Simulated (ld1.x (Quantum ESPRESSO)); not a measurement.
# Zn: generating and testing a TM potential, part 2 of 2

Task: generate the file, and judge it by its errors in other configurations, its logarithmic derivatives, its ghosts and its cutoff.

ld1.x (Quantum ESPRESSO) 7.5; LDA (PW92), scalar-relativistic. Step numbers count through all parts.

### Step 3. Configuration tests

Contents of Zn.test.in:

```
 &input
   title='Zn', zed=30., rel=1, dft='PW', iswitch=2,
   config='[Ar] 3d10 4s2 4p0'
 /
 &test
   file_pseudo='Zn.UPF', nconf=10,
   configts(1)='3d10 4s2 4p0',
   configts(2)='3d10 4s1 4p0',
   configts(3)='3d10 4s0 4p0',
   configts(4)='3d9 4s0 4p0',
   configts(5)='3d10 4s1 4p1',
   configts(6)='3d8 4s0 4p0',
   configts(7)='3d9 4s2 4p1',
   configts(8)='3d10 4s1.5 4p0',
   configts(9)='3d10 4s1 4p0', lsdts(9)=1,
   configts(10)='3d9 4s0 4p0', lsdts(10)=1
 /
```

Run with:

```
$ ld1.x < Zn.test.in > Zn.test.out
```

Zn.test.out, the pseudopotential blocks, each with the warnings that came before it:

```text
     ---------------------- Testing the pseudopotential ----------------------

     Zn
     scalar relativistic calculation

     atomic number is 30.00   valence charge is 12.00
     dft =PW   lsd =0 sic =0 latt =0  beta=0.20 tr2=1.0E-14
     mesh =1201 r(mesh) =  99.36527 xmin = -7.00 dx = 0.01250

     n l     nl             e AE (Ry)        e PS (Ry)    De AE-PS (Ry)
     3 2     3D   1(10.00)       -0.76619       -0.76620        0.00000
     1 0     4S   1( 2.00)       -0.45713       -0.45713        0.00000
     2 1     4P   1( 0.00)       -0.09037       -0.09037       -0.00000

     eps = 2.6E-15  iter =  8

     Etot =   -3586.640087 Ry,   -1793.320044 Ha,  -48798.724372 eV
     Etotps =  -119.752280 Ry,     -59.876140 Ha,   -1629.312775 eV

     Ekin =     158.299130 Ry,      79.149565 Ha,    2153.769391 eV
     Encl =    -216.963028 Ry,    -108.481514 Ha,   -2951.932380 eV
     Ehrt =     116.586936 Ry,      58.293468 Ha,    1586.246074 eV
     Ecxc =     -17.218105 Ry,      -8.609052 Ha,    -234.264246 eV
     Epseu=    -160.457214 Ry,     -80.228607 Ha,   -2183.131614 eV

     ---------------------- End of pseudopotential test ----------------------

     ---------------------- Testing the pseudopotential ----------------------

     Zn
     scalar relativistic calculation

     atomic number is 30.00   valence charge is 12.00
     dft =PW   lsd =0 sic =0 latt =0  beta=0.20 tr2=1.0E-14
     mesh =1201 r(mesh) =  99.36527 xmin = -7.00 dx = 0.01250

     n l     nl             e AE (Ry)        e PS (Ry)    De AE-PS (Ry)
     3 2     3D   1(10.00)       -1.47890       -1.47819       -0.00071
     1 0     4S   1( 1.00)       -1.05408       -1.05466        0.00057
     2 1     4P   1( 0.00)       -0.58749       -0.58839        0.00090

     eps = 6.3E-15  iter = 15

     Etot =   -3585.891572 Ry,   -1792.945786 Ha,  -48788.540306 eV
     Etotps =  -119.003325 Ry,     -59.501663 Ha,   -1619.122724 eV
     dEtot_ae =       0.748515 Ry
     dEtot_ps =       0.748955 Ry,   Delta E=      -0.000440 Ry

     Ekin =     159.271711 Ry,      79.635855 Ha,    2167.002022 eV
     Encl =    -208.229342 Ry,    -104.114671 Ha,   -2833.104523 eV
     Ehrt =     108.446619 Ry,      54.223310 Ha,    1475.491419 eV
     Ecxc =     -16.782866 Ry,      -8.391433 Ha,    -228.342528 eV
     Epseu=    -161.709447 Ry,     -80.854724 Ha,   -2200.169113 eV

     ---------------------- End of pseudopotential test ----------------------

     ---------------------- Testing the pseudopotential ----------------------

     Zn
     scalar relativistic calculation

     atomic number is 30.00   valence charge is 12.00
     dft =PW   lsd =0 sic =0 latt =0  beta=0.20 tr2=1.0E-14
     mesh =1201 r(mesh) =  99.36527 xmin = -7.00 dx = 0.01250

     n l     nl             e AE (Ry)        e PS (Ry)    De AE-PS (Ry)
     3 2     3D   1(10.00)       -2.29510       -2.28901       -0.00609  !
     1 0     4S   1( 0.00)       -1.70795       -1.70580       -0.00216
     2 1     4P   1( 0.00)       -1.15337       -1.15493        0.00156

     eps = 2.2E-16  iter =  7

     Etot =   -3584.512505 Ry,   -1792.256252 Ha,  -48769.777135 eV
     Etotps =  -117.624348 Ry,     -58.812174 Ha,   -1600.360779 eV
     dEtot_ae =       2.127583 Ry
     dEtot_ps =       2.127932 Ry,   Delta E=      -0.000350 Ry

     Ekin =     160.525127 Ry,      80.262563 Ha,    2184.055614 eV
     Encl =    -198.254556 Ry,     -99.127278 Ha,   -2697.390647 eV
     Ehrt =      99.880143 Ry,      49.940072 Ha,    1358.938580 eV
     Ecxc =     -16.337342 Ry,      -8.168671 Ha,    -222.280865 eV
     Epseu=    -163.437720 Ry,     -81.718860 Ha,   -2223.683461 eV

     ---------------------- End of pseudopotential test ----------------------

     BEWARE! Errors in PS-KS equations
     Warning: n=3, l=2 expected 0 nodes, found 1
     ---------------------- Testing the pseudopotential ----------------------

     Zn
     scalar relativistic calculation

     atomic number is 30.00   valence charge is 12.00
     dft =PW   lsd =0 sic =0 latt =0  beta=0.20 tr2=1.0E-14
     mesh =1201 r(mesh) =  99.36527 xmin = -7.00 dx = 0.01250

     n l     nl             e AE (Ry)        e PS (Ry)    De AE-PS (Ry)
     3 2     3D   1( 9.00)       -3.75365       -3.81552        0.06187  !
     1 0     4S   1( 0.00)       -2.62172       -2.60299       -0.01873  !
     2 1     4P   1( 0.00)       -1.95525       -1.95669        0.00143

     eps = 2.6E-15  iter =  9

     Etot =   -3581.506690 Ry,   -1790.753345 Ha,  -48728.880937 eV
     Etotps =  -114.592138 Ry,     -57.296069 Ha,   -1559.105462 eV
     dEtot_ae =       5.133398 Ry
     dEtot_ps =       5.160142 Ry,   Delta E=      -0.026745 Ry

     Ekin =     153.038967 Ry,      76.519483 Ha,    2082.201215 eV
     Encl =    -181.856742 Ry,     -90.928371 Ha,   -2474.287021 eV
     Ehrt =      84.951668 Ry,      42.475834 Ha,    1155.826325 eV
     Ecxc =     -14.916954 Ry,      -7.458477 Ha,    -202.955494 eV
     Epseu=    -155.809077 Ry,     -77.904538 Ha,   -2119.890487 eV

     ---------------------- End of pseudopotential test ----------------------

     ---------------------- Testing the pseudopotential ----------------------

     Zn
     scalar relativistic calculation

     atomic number is 30.00   valence charge is 12.00
     dft =PW   lsd =0 sic =0 latt =0  beta=0.20 tr2=1.0E-14
     mesh =1201 r(mesh) =  99.36527 xmin = -7.00 dx = 0.01250

     n l     nl             e AE (Ry)        e PS (Ry)    De AE-PS (Ry)
     3 2     3D   1(10.00)       -0.92595       -0.92643        0.00048
     1 0     4S   1( 1.00)       -0.56160       -0.56161        0.00001
     2 1     4P   1( 1.00)       -0.16565       -0.16571        0.00006

     eps = 9.3E-16  iter = 14

     Etot =   -3586.259154 Ry,   -1793.129577 Ha,  -48793.541509 eV
     Etotps =  -119.371287 Ry,     -59.685644 Ha,   -1624.129104 eV
     dEtot_ae =       0.380933 Ry
     dEtot_ps =       0.380993 Ry,   Delta E=      -0.000059 Ry

     Ekin =     159.161057 Ry,      79.580529 Ha,    2165.496501 eV
     Encl =    -214.962211 Ry,    -107.481106 Ha,   -2924.709877 eV
     Ehrt =     114.748943 Ry,      57.374471 Ha,    1561.238899 eV
     Ecxc =     -17.081765 Ry,      -8.540882 Ha,    -232.409248 eV
     Epseu=    -161.237311 Ry,     -80.618656 Ha,   -2193.745380 eV

     ---------------------- End of pseudopotential test ----------------------

     BEWARE! Errors in PS-KS equations
     ---------------------- Testing the pseudopotential ----------------------

     Zn
     scalar relativistic calculation

     atomic number is 30.00   valence charge is 12.00
     dft =PW   lsd =0 sic =0 latt =0  beta=0.20 tr2=1.0E-14
     mesh =1201 r(mesh) =  99.36527 xmin = -7.00 dx = 0.01250

     n l     nl             e AE (Ry)        e PS (Ry)    De AE-PS (Ry)
     3 2     3D   1( 8.00)       -5.41533       -5.54936        0.13404  !
     1 0     4S   1( 0.00)       -3.64154       -3.58531       -0.05623  !
     2 1     4P   1( 0.00)       -2.87509       -2.88752        0.01243  !

     eps = 7.7E-15  iter =  7

     Etot =   -3576.938342 Ry,   -1788.469171 Ha,  -48666.725407 eV
     Etotps =  -109.924404 Ry,     -54.962202 Ha,   -1495.597710 eV
     dEtot_ae =       9.701745 Ry
     dEtot_ps =       9.827876 Ry,   Delta E=      -0.126131 Ry

     Ekin =     142.818105 Ry,      71.409052 Ha,    1943.139308 eV
     Encl =    -163.944945 Ry,     -81.972473 Ha,   -2230.584617 eV
     Ehrt =      69.708832 Ry,      34.854416 Ha,     948.436981 eV
     Ecxc =     -13.268720 Ry,      -6.634360 Ha,    -180.530138 eV
     Epseu=    -145.237676 Ry,     -72.618838 Ha,   -1976.059243 eV

     ---------------------- End of pseudopotential test ----------------------

     ---------------------- Testing the pseudopotential ----------------------

     Zn
     scalar relativistic calculation

     atomic number is 30.00   valence charge is 12.00
     dft =PW   lsd =0 sic =0 latt =0  beta=0.20 tr2=1.0E-14
     mesh =1201 r(mesh) =  99.36527 xmin = -7.00 dx = 0.01250

     n l     nl             e AE (Ry)        e PS (Ry)    De AE-PS (Ry)
     3 2     3D   1( 9.00)       -1.35579       -1.42977        0.07398  !
     1 0     4S   1( 2.00)       -0.65185       -0.65254        0.00069
     2 1     4P   1( 1.00)       -0.20160       -0.20155       -0.00004

     eps = 1.6E-16  iter = 14

     Etot =   -3585.731283 Ry,   -1792.865641 Ha,  -48786.359456 eV
     Etotps =  -118.809164 Ry,     -59.404582 Ha,   -1616.481023 eV
     dEtot_ae =       0.908805 Ry
     dEtot_ps =       0.943116 Ry,   Delta E=      -0.034312 Ry

     Ekin =     151.672985 Ry,      75.836493 Ha,    2063.616091 eV
     Encl =    -210.637695 Ry,    -105.318847 Ha,   -2865.871836 eV
     Ehrt =     109.573163 Ry,      54.786582 Ha,    1490.818833 eV
     Ecxc =     -16.366989 Ry,      -8.183494 Ha,    -222.684224 eV
     Epseu=    -153.050629 Ry,     -76.525314 Ha,   -2082.359886 eV

     ---------------------- End of pseudopotential test ----------------------

     ---------------------- Testing the pseudopotential ----------------------

     Zn
     scalar relativistic calculation

     atomic number is 30.00   valence charge is 12.00
     dft =PW   lsd =0 sic =0 latt =0  beta=0.20 tr2=1.0E-14
     mesh =1201 r(mesh) =  99.36527 xmin = -7.00 dx = 0.01250

     n l     nl             e AE (Ry)        e PS (Ry)    De AE-PS (Ry)
     3 2     3D   1(10.00)       -1.10725       -1.10712       -0.00013
     1 0     4S   1( 1.50)       -0.74510       -0.74549        0.00039
     2 1     4P   1( 0.00)       -0.32476       -0.32510        0.00034

     eps = 3.7E-15  iter = 14

     Etot =   -3586.340570 Ry,   -1793.170285 Ha,  -48794.649228 eV
     Etotps =  -119.452624 Ry,     -59.726312 Ha,   -1625.235750 eV
     dEtot_ae =       0.299518 Ry
     dEtot_ps =       0.299656 Ry,   Delta E=      -0.000138 Ry

     Ekin =     158.749014 Ry,      79.374507 Ha,    2159.890372 eV
     Encl =    -212.783241 Ry,    -106.391620 Ha,   -2895.063475 eV
     Ehrt =     112.610367 Ry,      56.305184 Ha,    1532.142099 eV
     Ecxc =     -17.006472 Ry,      -8.503236 Ha,    -231.384836 eV
     Epseu=    -161.022293 Ry,     -80.511147 Ha,   -2190.819910 eV

     ---------------------- End of pseudopotential test ----------------------

     ---------------------- Testing the pseudopotential ----------------------

     Zn
     scalar relativistic calculation

     atomic number is 30.00   valence charge is 12.00
     dft =PW   lsd =1 sic =0 latt =0  beta=0.20 tr2=1.0E-14
     mesh =1201 r(mesh) =  99.36527 xmin = -7.00 dx = 0.01250

     n l     nl             e AE (Ry)        e PS (Ry)    De AE-PS (Ry)
     3 2     3D   1( 5.00)       -1.48199       -1.48070       -0.00129
     1 0     4S   1( 1.00)       -1.08654       -1.08780        0.00126
     2 1     4P   1( 0.00)       -0.61514       -0.61639        0.00125
     3 2     3D   2( 5.00)       -1.46724       -1.46552       -0.00172
     1 0     4S   2( 0.00)       -1.00705       -1.00595       -0.00110
     2 1     4P   2( 0.00)       -0.54592       -0.54588       -0.00004

     eps = 5.5E-16  iter = 12

     Etot =   -3585.911117 Ry,   -1792.955558 Ha,  -48788.806221 eV
     Etotps =  -119.023449 Ry,     -59.511725 Ha,   -1619.396527 eV
     dEtot_ae =       0.728971 Ry
     dEtot_ps =       0.728831 Ry,   Delta E=       0.000140 Ry

     Ekin =     159.300525 Ry,      79.650262 Ha,    2167.394057 eV
     Encl =    -208.276811 Ry,    -104.138406 Ha,   -2833.750380 eV
     Ehrt =     108.495340 Ry,      54.247670 Ha,    1476.154296 eV
     Ecxc =     -16.809499 Ry,      -8.404750 Ha,    -228.704892 eV
     Epseu=    -161.733003 Ry,     -80.866502 Ha,   -2200.489609 eV

     ---------------------- End of pseudopotential test ----------------------

     BEWARE! Errors in PS-KS equations
     ---------------------- Testing the pseudopotential ----------------------

     Zn
     scalar relativistic calculation

     atomic number is 30.00   valence charge is 12.00
     dft =PW   lsd =1 sic =0 latt =0  beta=0.20 tr2=1.0E-14
     mesh =1201 r(mesh) =  99.36527 xmin = -7.00 dx = 0.01250

     n l     nl             e AE (Ry)        e PS (Ry)    De AE-PS (Ry)
     3 2     3D   1( 5.00)       -3.79293       -3.87868        0.08575  !
     1 0     4S   1( 0.00)       -2.63273       -2.61412       -0.01861  !
     2 1     4P   1( 0.00)       -1.96331       -1.96570        0.00239
     3 2     3D   2( 4.00)       -3.71063       -3.74525        0.03462  !
     1 0     4S   2( 0.00)       -2.60970       -2.59072       -0.01898  !
     2 1     4P   2( 0.00)       -1.94644       -1.94685        0.00041

     eps = 1.2E-15  iter =  9

     Etot =   -3581.527261 Ry,   -1790.763630 Ha,  -48729.160821 eV
     Etotps =  -114.625462 Ry,     -57.312731 Ha,   -1559.558862 eV
     dEtot_ae =       5.112827 Ry
     dEtot_ps =       5.126818 Ry,   Delta E=      -0.013991 Ry

     Ekin =     153.069831 Ry,      76.534915 Ha,    2082.621141 eV
     Encl =    -181.866222 Ry,     -90.933111 Ha,   -2474.416008 eV
     Ehrt =      84.963673 Ry,      42.481837 Ha,    1155.989666 eV
     Ecxc =     -14.953469 Ry,      -7.476734 Ha,    -203.452304 eV
     Epseu=    -155.839275 Ry,     -77.919638 Ha,   -2120.301356 eV

     ---------------------- End of pseudopotential test ----------------------
```

3 tests gave no usable energy difference (3d9 4s0 4p0; 3d8 4s0 4p0).

Excitation and ionisation energies from 3d10 4s2 4p0, with the error of the potential. Spin-polarised rows fill open shells by Hund's rule and count from the unpolarised reference.

| valence configuration | charge | ΔE all-electron (eV) | error AE − PS (meV) |
| --- | --- | --- | --- |
| 3d10 4s1 4p0 | +1 | 10.184 | -6.0 |
| 3d10 4s0 4p0 | +2 | 28.947 | -4.8 |
| 3d10 4s1 4p1 | 0 | 5.183 | -0.8 |
| 3d9 4s2 4p1 | 0 | 12.365 | -467 |
| 3d10 4s1.5 4p0 | +0.5 | 4.075 | -1.9 |
| 3d10 4s1 4p0 (spin-polarised) | +1 | 9.918 | +1.9 |

### Step 4. Scattering by logarithmic derivatives

Taken from the files of the generation run. The phase is arctan(r·u′/u) with u = r·R, unwrapped, with energies in Ry. A pole is an energy at which the radial function vanishes at the test radius. The pseudo phase is shifted by a multiple of π to meet the all-electron one at the reference energy. Levels narrower than the energy grid can be missing from the poles. The last column is the largest difference on the grid between −1 and +1 Ry.

| channel | radius (bohr) | reference (Ry) | poles AE | poles PS | window around the reference with phases within 0.05 rad (Ry) | largest difference near zero (rad) |
| --- | --- | --- | --- | --- | --- | --- |
| s | 2.60 | -0.46 | 0.92 | 1.01 | below 2.3 | 0.013 |
| p | 2.60 | -0.09 | 1.99 | 1.92 | below 3.4 | 0.005 |
| d | 2.60 | -0.77 | -0.70, 3.93 | -0.70 | below 0.5 | 0.114 |

Phases (rad) along the scan:

| E (Ry) | d AE | d PS | s AE | s PS |
| --- | --- | --- | --- | --- |
| -3.00 | 1.358 | 1.359 | 1.306 | 1.309 |
| -2.52 | 1.340 | 1.341 | 1.268 | 1.271 |
| -2.04 | 1.315 | 1.317 | 1.209 | 1.213 |
| -1.56 | 1.276 | 1.279 | 1.099 | 1.104 |
| -1.08 | 1.169 | 1.176 | 0.826 | 0.832 |
| -0.60 | -1.731 | -1.725 | -0.155 | -0.154 |
| -0.12 | -1.906 | -1.888 | -1.153 | -1.149 |
| 0.36 | -2.034 | -1.993 | -1.435 | -1.427 |
| 0.84 | -2.270 | -2.156 | -1.556 | -1.543 |
| 1.32 | -2.885 | -2.501 | -1.631 | -1.612 |
| 1.80 | -3.880 | -3.275 | -1.693 | -1.664 |
| 2.28 | -4.340 | -4.020 | -1.757 | -1.710 |
| 2.76 | -4.525 | -4.344 | -1.838 | -1.759 |
| 3.24 | -4.624 | -4.495 | -1.968 | -1.818 |
| 3.72 | -4.689 | -4.581 | -2.244 | -1.899 |
| 4.20 | -4.740 | -4.638 | -2.995 | -2.029 |
| 4.68 | -4.786 | -4.680 | -3.939 | -2.277 |

### Step 5. Cutoff and ghost test in a Bessel basis

This step uses the generator's waves and projectors in a separate script. Basis: spherical Bessel functions vanishing at 20 bohr, q² up to the cutoff; potential fixed at the reference.

All-electron valence levels (Ry): 4s -0.4571, 3d -0.7662, 4p -0.0904. The lowest levels of each channel (Ry) by cutoff; the last column sums, over occupied levels, occupation times the distance from the level at 400 Ry. A positive value at high cutoff is not a bound level.

| cutoff (Ry) | s #1 | s #2 | d #1 | p #1 | f #1 | Σ f·Δε (mRy) |
| --- | --- | --- | --- | --- | --- | --- |
| 8 | -8.5978 | -0.4436 | 0.0682 | -0.0892 | 0.1156 | 8370.6 |
| 18 | -11.6535 | -0.4544 | 0.0682 | -0.0903 | 0.1156 | 8348.9 |
| 35 | -13.2906 | -0.4570 | 0.0681 | -0.0904 | 0.1156 | 8342.9 |
| 55 | -13.4352 | -0.4571 | 0.0665 | -0.0904 | 0.1156 | 8327.2 |
| 80 | -13.4764 | -0.4571 | -0.5126 | -0.0904 | 0.1156 | 2536.1 |
| 120 | -13.4846 | -0.4571 | -0.7605 | -0.0904 | 0.1156 | 57.3 |
| 140 | -13.4850 | -0.4571 | -0.7655 | -0.0904 | 0.1156 | 7.2 |
| 200 | -13.4851 | -0.4571 | -0.7659 | -0.0904 | 0.1156 | 3.2 |
| 260 | -13.4851 | -0.4571 | -0.7662 | -0.0904 | 0.1156 | 0.3 |
| 350 | -13.4851 | -0.4571 | -0.7662 | -0.0904 | 0.1156 | 0.0 |
| 400 | -13.4851 | -0.4571 | -0.7662 | -0.0904 | 0.1156 | 0.0 |

The sum stays within 10 mRy from 140 Ry and within 1 mRy from 260 Ry. The sum leaves out empty levels, which can need more. Ghost test: ghost state, bound below the all-electron valence or empty levels of the same l: s at -183.5 eV.

### Step 6. Summary of results

This closing draws on all 2 parts.

| quantity | value |
| --- | --- |
| cutoffs for 10 and 1 mRy, occupied levels | 140 Ry and 260 Ry |
| bound ghosts | s at -183.47 eV |
| largest test error (AE − PS), unpolarised tests | -467 meV, for 3d9 4s2 4p1 (3 tests unsolved) |
| largest phase difference near zero energy, channels read | 0.114 rad |

In words: It has a bound ghost (s), a state that the atom doesn't have, and that rules the file out. By total energies transferability is poor: the largest error is 467 meV on 12.4 eV, for 3d9 4s2 4p1. Of the tests 3 gave no usable energy difference, which is a warning in itself. It counts as very hard, with 140 Ry needed at the looser tolerance. The slowest occupied level is 3d: taken alone it needs 140 Ry to come within 1 mRy, against 30 Ry for 4s. Of the channels read, d scatters worst near zero energy, by up to 0.11 rad. All of this concerns the isolated atom, not yet a solid.

Timing: the run behind this took 1.7 s on one thread of Arm Neoverse V1. The machine was shared with other jobs, which can slow a run.
